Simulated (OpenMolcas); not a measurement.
**RbLi (SMILES [Li][Rb]): KT3/def2-TZVPP (core potential)**

What is the vertical singlet–triplet gap of RbLi at KT3/def2-TZVPP (core potential)? 

The calculation is run with OpenMolcas 26.06.

10 further runs of the same task are left out: 10 set aside as unsound or not needed.

**1. The system as given**

RbLi has 2 atoms, charge 0, and is taken as a singlet. As SMILES, `[Li][Rb]`. The shape comes from GFN2-xTB, which is rough for such elements, and wasn't checked as a minimum.

Bond lengths: Li1–Rb2 3.150 Å.

**2. The energy at KT3/def2-TZVPP (core potential)**

File job.input:

```
&GATEWAY
 BasLib = $CurrDir
 Coord
 2
 angstrom
 Li       0.000000       0.000000       0.000000
 Rb       0.000000       0.000000       3.150370
 Basis = def2-TZVPP
 Group = NoSym

&SEWARD

&SCF
 KSDFT = KT3
 Thresholds = 1e-06 0.001 0.001 0.01
 PrOrbitals = 0
```

The basis set def2-TZVPP is read from a file made from the Basis Set Exchange's data (not shown).

Started as:

```console
$ export MOLCAS_MEM=1860
$ pymolcas job.input > job.log
```

The program printed:

```text
--- Start Module: gateway ---
[...]
--- Stop Module: gateway /rc=_RC_ALL_IS_WELL_ ---
--- Start Module: seward ---
[...]
      Basis functions           59
--- Stop Module: seward /rc=_RC_ALL_IS_WELL_ ---
--- Start Module: scf ---
[...]
       Convergence after  10 Iterations
[...]
::    Total KS-DFT energy                             -31.8830065162
[...]
      Total spin, S                                     0.0000000000
[...]
      Total electronic charge=   12.000000
      Total            charge=   -0.000000
[...]
      Dipole Moment (debye):
      Origin of the operator (angstrom)=    0.0000    0.0000    2.9099
                   X=  1.3305E-15               Y=  3.0629E-16               Z=  3.0876E+00           Total=  3.0876E+00
      Quadrupole Moment (debye*angstrom):
[...]
--- Stop Module: scf /rc=_RC_ALL_IS_WELL_ ---
[...]
```

Run time: 2.5 s. Hardware: 1 thread of Arm Neoverse V2, shared host; peak memory 0.39 GiB.

**3. The triplet, same level**

File job.inp:

```
>>> EXPORT MOLCAS_PRINT=2

&GATEWAY
 BasLib=$CurrDir
 Coord
 2
 angstrom
 Li       0.000000       0.000000       0.000000
 Rb       0.000000       0.000000       3.150370
 Basis=def2-TZVPP
 Group=NoSym

&SEWARD

&SCF
 UHF
 Spin=3
 KSDFT=KT3
 Thresholds=1e-06 0.001 0.001 0.01
 PrOrbitals=0
```

The basis set def2-TZVPP is read from a file made from the Basis Set Exchange's data (not shown).

Started as:

```console
$ export MOLCAS_MEM=1860
$ pymolcas job.inp > job.log
```

The program printed:

```text
--- Start Module: gateway ---
[...]
--- Stop Module: gateway /rc=_RC_ALL_IS_WELL_ ---
--- Start Module: seward ---
[...]
      Basis functions           59
--- Stop Module: seward /rc=_RC_ALL_IS_WELL_ ---
--- Start Module: scf ---
[...]
       Convergence after  13 Iterations
[...]
::    Total KS-DFT energy                             -31.8487686071
[...]
      Total spin, S                                     1.0000191437
[...]
      Total electronic charge=   12.000000
      Total            charge=   -0.000000
[...]
      Dipole Moment (debye):
      Origin of the operator (angstrom)=    0.0000    0.0000    2.9099
                   X=  8.5260E-16               Y= -8.1998E-16               Z=  5.8622E-01           Total=  5.8622E-01
      Quadrupole Moment (debye*angstrom):
[...]
--- Stop Module: scf /rc=_RC_ALL_IS_WELL_ ---
[...]
```

Run time: 3.6 s. Hardware: 1 thread of Arm Neoverse V2, shared host; peak memory 0.39 GiB.

**4. Summary of results**

Level: KT3/def2-TZVPP (core potential).

| quantity | value |
| --- | --- |
| singlet: total energy | -31.88301 Eh |
| singlet: dipole moment | 3.09 D |
| singlet: HOMO energy | -2.71 eV |
| singlet: LUMO energy | -1.50 eV |
| singlet: HOMO–LUMO gap | 1.21 eV |
| triplet: total energy | -31.84877 Eh |
| triplet: dipole moment | 0.59 D |
| triplet: HOMO energy (highest over α and β) | -2.11 eV |
| triplet: ⟨S²⟩ | 2.000 |
| vertical energy of the triplet above the singlet | 0.932 eV |

**Reading.** At this shape the triplet lies 0.93 eV (89.9 kJ/mol) above the singlet.
